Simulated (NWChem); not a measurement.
# the pair SiH4···C3HN: a chain of runs

Wanted: a single-point energy (singlet C3H5NSi, PBE-D3(BJ)/6-31+G*), then the energy (singlet SiH4, PBE-D3(BJ)/6-31+G*), then the energy (singlet C3HN, PBE-D3(BJ)/6-31+G*), then the energy (singlet SiH4, PBE-D3(BJ)/6-31+G*), then the energy (singlet C3HN, PBE-D3(BJ)/6-31+G*) of C3H5NSi and its partners. 

The results are computed with NWChem 7.3.0.

## Step 1: The molecule

C3H5NSi: 10 atoms, total charge 0, spin state singlet. The two molecules were placed rigidly side by side, at 0.8 times their contact distance; the pair isn't optimised.

Bond lengths: C6–C7 1.201 Å, C7–C8 1.369 Å, C8–N9 1.154 Å, Si1–H2 1.485 Å, Si1–H3 1.485 Å, Si1–H4 1.485 Å, Si1–H5 1.485 Å, C6–H10 1.066 Å. Angles: C6–C7–C8 180.0°, C7–C8–N9 180.0°, C7–C6–H10 179.9°, H2–Si1–H3 109.5°, H2–Si1–H4 109.5°, H2–Si1–H5 109.5°, H3–Si1–H4 109.5°, H3–Si1–H5 109.5°, H4–Si1–H5 109.5°.

## Step 2: The energy at PBE-D3(BJ)/6-31+G(d) (spherical functions) (run 1)

run.nw reads:

```
start run
memory 2200 mb
charge 0

geometry units au noautosym nocenter noautoz
 Si     0.00000000     0.00000000    -0.00018897
 H      1.82849900    -1.30088746     1.68355700
 H     -2.51522547     0.08484870     1.23966034
 H     -0.19861022    -1.39896425    -2.42376273
 H      0.88533669     2.61500301    -0.49926564
 C      5.80535204     0.94728191    -1.45240570
 C      6.76024955     1.29026720    -3.48263297
 C      7.85009240     1.68238537    -5.79577113
 N      8.76999218     2.01327642    -7.74557165
 H      4.95639258     0.64290372     0.34793637
end

basis spherical bse
 * library 6-31+G*
end

dft
 xc xpbe96 cpbe96
 disp vdw 4
 grid fine
 convergence energy 1e-08
 iterations 100
 mulliken
 print low
end

task dft energy
```

Command:

```bash
$ nwchem run.nw > run.out
```

Standard output (excerpt; [...] marks lines left out):

```text
[...]
 WARNING : Found     1 linear dependencies
 S eigenvalue threshold:     1.00000E-05
[...]
 d= 0,ls=0.0,diis     1   -461.1409970451 -6.16D+02  3.92D+02  2.91D+00     3.0
[...]
 d= 0,ls=0.5,diis    29   -461.0599559777 -7.67D-10  7.36D-06  5.30D-09    54.9
         Total DFT energy =     -461.059955978080
      One electron energy =     -938.683066846071
           Coulomb energy =      367.836257045575
    Exchange-Corr. energy =      -45.402305861515
 Nuclear repulsion energy =      155.195964057399
    Dispersion correction =       -0.006804373469
[...]
      Total Density - Mulliken Population Analysis
     ---------------------------------------------
    Atom       Charge   Shell Charges
 -----------   ------   -------------------------------------------------------
    1 Si  14    13.87   2.00  2.00  5.96  1.04  2.05  0.31  0.29  0.00  0.11  0.13
    2 H    1     1.05   0.51  0.55
    3 H    1     1.03   0.50  0.53
    4 H    1     1.02   0.50  0.52
    5 H    1     1.03   0.50  0.53
    6 C    6     6.89   2.00  0.70  2.00  0.87  1.09  0.11  0.10  0.02
    7 C    6     4.69   2.00  0.67  2.09  0.51 -0.08 -0.57  0.03  0.03
    8 C    6     6.23   2.00  0.69  2.07  0.49  0.47  0.38  0.09  0.04
    9 N    7     7.45   2.00  0.85  2.26  1.20  1.00  0.10  0.01  0.04
   10 H    1     0.74   0.50  0.24
[...]
```

Run time: 57 s. Hardware: 1 thread of Intel Xeon Platinum 8488C (Sapphire Rapids), shared host; peak memory 0.12 GiB.

## Step 3: SiH4: the energy at PBE-D3(BJ)/6-31+G(d) (spherical functions) (run 2)

a.nw reads:

```
start a
title "H4Si"
memory stack 880 mb heap 220 mb global 1100 mb

geometry units au noautosym nocenter noautoz
  Si  0.00000000  0.00000000 -0.00018897
  H   1.82849900 -1.30088746  1.68355700
  H  -2.51522547  0.08484870  1.23966034
  H  -0.19861022 -1.39896425 -2.42376273
  H   0.88533669  2.61500301 -0.49926564
end

basis spherical bse
  * library 6-31+G*
end

dft
  xc xpbe96 cpbe96
  mult 1
  disp vdw 4
  grid fine
  convergence energy 1e-08
  maxiter 100
  mulliken
  noprint "final vectors analysis"
end

task dft energy
```

Command:

```bash
$ nwchem a.nw > a.out
```

Standard output (excerpt; [...] marks lines left out):

```text
[...]
          Wavefunction type:  closed shell.
          No. of atoms     :     5
          No. of electrons :    18
[...]
          Charge           :     0
          Spin multiplicity:     1
[...]
          AO basis - number of functions:    30
[...]
              XC Information
              --------------
          PerdewBurkeErnzerhof Exchange Functional  1.000
            Perdew 1991 LDA Correlation Functional  1.000 local
           PerdewBurkeErnz. Correlation Functional  1.000 non-local
[...]
 d= 0,ls=0.0,diis     1   -291.6814003359 -3.13D+02  1.11D-02  7.62D-02     0.3
[...]
 d= 0,ls=0.0,diis     6   -291.6915357721 -5.98D-09  1.59D-07  7.49D-12     1.3
         Total DFT energy =     -291.691535772074
      One electron energy =     -445.649578293593
           Coulomb energy =      154.878986446868
    Exchange-Corr. energy =      -22.189738534579
 Nuclear repulsion energy =       21.270588284971
    Dispersion correction =       -0.001793675741
[...]
      Total Density - Mulliken Population Analysis
     ---------------------------------------------
    Atom       Charge   Shell Charges
 -----------   ------   -------------------------------------------------------
    1 Si  14    13.85   2.00  2.00  5.96  1.03  2.04  0.29  0.28  0.00  0.12  0.12
    2 H    1     1.04   0.50  0.54
    3 H    1     1.04   0.50  0.54
    4 H    1     1.04   0.50  0.54
    5 H    1     1.04   0.50  0.54
[...]
```

Run time: 1.9 s. Hardware: 1 thread of Intel Xeon Platinum 8488C (Sapphire Rapids), shared host; peak memory 0.12 GiB.

## Step 4: C3HN: the energy at PBE-D3(BJ)/6-31+G(d) (spherical functions) (run 3)

calc.nw reads:

```
echo
start calc
title "C3HN"
memory 2200 mb
geometry noautosym nocenter noautoz
  C        3.072060       0.501280      -0.768580
  C        3.577370       0.682780      -1.842930
  C        4.154090       0.890280      -3.066990
  N        4.640880       1.065380      -4.098780
  H        2.622810       0.340210       0.184120
end
basis "ao basis" spherical bse
  * library 6-31+G*
end
dft
  xc xpbe96 cpbe96
  disp vdw 4
  grid fine
  convergence energy 1e-08
  iterations 100
  mulliken
  print low
end
task dft energy
```

Command:

```bash
$ nwchem calc.nw > calc.out
```

Standard output (excerpt; [...] marks lines left out):

```text
[...]
 WARNING : Found     1 linear dependencies
 S eigenvalue threshold:     1.00000E-05
[...]
 d= 0,ls=0.0,diis     1   -169.5200073828 -2.47D+02  5.39D+02  2.76D+00     0.8
[...]
 d= 0,ls=0.5,diis    27   -169.3705164583 -3.34D-09  9.42D-06  1.16D-08    14.1
         Total DFT energy =     -169.370516459964
      One electron energy =     -379.974882411874
           Coulomb energy =      156.555380283050
    Exchange-Corr. energy =      -23.198073834839
 Nuclear repulsion energy =       77.249936406867
    Dispersion correction =       -0.002876903166
[...]
      Total Density - Mulliken Population Analysis
     ---------------------------------------------
    Atom       Charge   Shell Charges
 -----------   ------   -------------------------------------------------------
    1 C    6     6.97   2.00  0.70  2.00  0.87  1.11  0.18  0.10  0.02
    2 C    6     4.70   2.00  0.67  2.09  0.50 -0.08 -0.56  0.05  0.03
    3 C    6     6.16   2.00  0.69  2.07  0.49  0.47  0.31  0.10  0.04
    4 N    7     7.45   2.00  0.85  2.26  1.20  1.00  0.10  0.01  0.04
    5 H    1     0.71   0.50  0.20
[...]
```

Run time: 15 s. Hardware: 1 thread of Intel Xeon Platinum 8488C (Sapphire Rapids), shared host; peak memory 0.12 GiB.

## Step 5: SiH4 among ghost functions: the energy at PBE-D3(BJ)/6-31+G(d) (spherical functions, with ghost functions) (run 4)

input.nw reads:

```
start input
memory stack 880 mb heap 220 mb global 1100 mb

geometry units atomic noautosym nocenter noautoz
 Si     0.00000000     0.00000000    -0.00018897
 H      1.82849900    -1.30088746     1.68355700
 H     -2.51522547     0.08484870     1.23966034
 H     -0.19861022    -1.39896425    -2.42376273
 H      0.88533669     2.61500301    -0.49926564
 bqC      5.805352     0.947282    -1.452406
 bqC      6.760250     1.290267    -3.482633
 bqC      7.850092     1.682385    -5.795771
 bqN      8.769992     2.013276    -7.745572
 bqH      4.956393     0.642904     0.347936
end

basis "ao basis" spherical bse
 Si library 6-31+G*
 H library 6-31+G*
 bqC library C 6-31+G*
 bqN library N 6-31+G*
 bqH library H 6-31+G*
end

dft
 xc xpbe96 cpbe96
 disp vdw 4
 grid fine
 convergence energy 1e-08
 maxiter 100
 mulliken
 noprint "final vectors analysis"
end

task dft energy
```

Command:

```bash
$ nwchem input.nw > input.out
```

Standard output (excerpt; [...] marks lines left out):

```text
[...]
          Wavefunction type:  closed shell.
          No. of atoms     :    10
          No. of electrons :    18
[...]
          Charge           :     0
          Spin multiplicity:     1
[...]
          AO basis - number of functions:   104
[...]
              XC Information
              --------------
          PerdewBurkeErnzerhof Exchange Functional  1.000
            Perdew 1991 LDA Correlation Functional  1.000 local
           PerdewBurkeErnz. Correlation Functional  1.000 non-local
[...]
 WARNING : Found     1 linear dependencies
 S eigenvalue threshold:     1.00000E-05
[...]
 d= 0,ls=0.0,diis     1   -291.6599352096 -3.13D+02  2.10D-02  7.79D-02     2.9
[...]
 d= 0,ls=0.0,diis     7   -291.6917451525 -1.49D-10  5.34D-07  1.53D-10    14.0
         Total DFT energy =     -291.691745152486
      One electron energy =     -445.643284731876
           Coulomb energy =      154.871558395638
    Exchange-Corr. energy =      -22.188813425478
 Nuclear repulsion energy =       21.270588284971
    Dispersion correction =       -0.001793675741
[...]
      Total Density - Mulliken Population Analysis
     ---------------------------------------------
    Atom       Charge   Shell Charges
 -----------   ------   -------------------------------------------------------
    1 Si  14    13.86   2.00  2.00  5.96  1.03  2.05  0.29  0.27  0.01  0.13  0.12
    2 H    1     1.03   0.50  0.53
    3 H    1     1.04   0.50  0.53
    4 H    1     1.03   0.50  0.53
    5 H    1     1.04   0.50  0.54
    6 X    0    -0.02  -0.00 -0.00  0.00  0.01 -0.01 -0.02  0.00  0.00
    7 X    0     0.03   0.00  0.00 -0.00 -0.00 -0.00  0.03  0.00 -0.00
    8 X    0    -0.02   0.00  0.00 -0.00 -0.00 -0.00 -0.01 -0.01 -0.00
    9 X    0     0.00  -0.00  0.00 -0.00 -0.00 -0.00  0.00  0.00 -0.00
   10 X    0     0.01   0.00  0.01
[...]
```

It took 15 s on 1 thread of Intel Xeon Platinum 8488C (Sapphire Rapids), shared host; peak memory 0.12 GiB.

## Step 6: C3HN among ghost functions: the energy at PBE-D3(BJ)/6-31+G(d) (spherical functions, with ghost functions) (run 5)

nw.nw reads:

```
start nw
title "C3HN"
memory total 2200 mb
geometry units angstroms noautosym nocenter noautoz
C        3.072060       0.501280      -0.768580
C        3.577370       0.682780      -1.842930
C        4.154090       0.890280      -3.066990
N        4.640880       1.065380      -4.098780
H        2.622810       0.340210       0.184120
bqSi     0.000000     0.000000    -0.000100
bqH      0.967600    -0.688400     0.890900
bqH     -1.331000     0.044900     0.656000
bqH     -0.105100    -0.740300    -1.282600
bqH      0.468500     1.383800    -0.264200
end
basis spherical bse
C library 6-31+G*
N library 6-31+G*
H library 6-31+G*
bqSi library Si 6-31+G*
bqH library H 6-31+G*
end
dft
xc xpbe96 cpbe96
mult 1
disp vdw 4
grid fine
convergence energy 1e-08
iterations 100
mulliken
noprint "final vectors analysis"
end
task dft
```

Command:

```bash
$ nwchem nw.nw > nw.out
```

Standard output (excerpt; [...] marks lines left out):

```text
[...]
          Wavefunction type:  closed shell.
          No. of atoms     :    10
          No. of electrons :    26
[...]
          Charge           :     0
          Spin multiplicity:     1
[...]
          AO basis - number of functions:   104
[...]
              XC Information
              --------------
          PerdewBurkeErnzerhof Exchange Functional  1.000
            Perdew 1991 LDA Correlation Functional  1.000 local
           PerdewBurkeErnz. Correlation Functional  1.000 non-local
[...]
 WARNING : Found     1 linear dependencies
 S eigenvalue threshold:     1.00000E-05
[...]
 d= 0,ls=0.0,diis     1   -169.2773547824 -2.47D+02  4.29D-02  7.37D-01     2.9
[...]
 d= 0,ls=0.0,diis    13   -169.3706454788 -4.39D-10  8.60D-08  4.41D-09    24.5
         Total DFT energy =     -169.370645478827
      One electron energy =     -379.973485871250
           Coulomb energy =      156.553689244537
    Exchange-Corr. energy =      -23.197908355815
 Nuclear repulsion energy =       77.249936406867
    Dispersion correction =       -0.002876903166
[...]
      Total Density - Mulliken Population Analysis
     ---------------------------------------------
    Atom       Charge   Shell Charges
 -----------   ------   -------------------------------------------------------
    1 C    6     6.94   2.00  0.70  2.00  0.87  1.10  0.14  0.11  0.02
    2 C    6     4.65   2.00  0.67  2.09  0.50 -0.08 -0.60  0.04  0.03
    3 C    6     6.25   2.00  0.69  2.07  0.49  0.47  0.39  0.10  0.04
    4 N    7     7.45   2.00  0.85  2.26  1.20  1.00  0.10  0.01  0.04
    5 H    1     0.71   0.50  0.20
    6 X    0     0.01  -0.00 -0.00  0.00 -0.00 -0.00  0.00  0.01 -0.00 -0.00 -0.00
    7 X    0     0.00  -0.00  0.00
    8 X    0     0.00  -0.00  0.00
    9 X    0    -0.00   0.00 -0.00
   10 X    0    -0.00  -0.00 -0.00
[...]
```

Run time: 25 s. Hardware: 1 thread of Intel Xeon Platinum 8488C (Sapphire Rapids), shared host; peak memory 0.13 GiB.

## Step 7: Results

| quantity | value |
| --- | --- |
| run 1, PBE-D3(BJ)/6-31+G*: total energy | -461.05996 Eh |
| run 1, PBE-D3(BJ)/6-31+G*: dispersion energy | -17.86 kJ/mol |
| SiH4: total energy | -291.69154 Eh |
| SiH4: dipole moment | 0.00 D |
| SiH4: dispersion energy | -4.71 kJ/mol |
| C3HN: total energy | -169.37052 Eh |
| C3HN: dispersion energy | -7.55 kJ/mol |
| SiH4 among ghost functions: total energy | -291.69175 Eh |
| SiH4 among ghost functions: dipole moment | 0.02 D |
| SiH4 among ghost functions: dispersion energy | -4.71 kJ/mol |
| C3HN among ghost functions: total energy | -169.37065 Eh |
| C3HN among ghost functions: dipole moment | 3.85 D |
| C3HN among ghost functions: dispersion energy | -7.55 kJ/mol |
| interaction energy of the rigid parts SiH4 and C3HN (parts in their own basis; closest atoms 2.07 Å apart) | 0.057 eV |
| interaction energy of the rigid parts SiH4 and C3HN (parts in the whole basis, counterpoise; closest atoms 2.07 Å apart) | 0.066 eV |

**Reading.** The interaction energy of the rigid parts SiH4 and C3HN (parts in their own basis; closest atoms 2.07 Å apart) is 0.06 eV (1.3 kcal/mol): the parts repel at this shape. Without counterpoise this holds the superposition error of the basis. The interaction energy of the rigid parts SiH4 and C3HN (parts in the whole basis, counterpoise; closest atoms 2.07 Å apart) is 0.07 eV (6.4 kJ/mol): the parts repel at this shape. The basis-set superposition error is 0.9 kJ/mol.
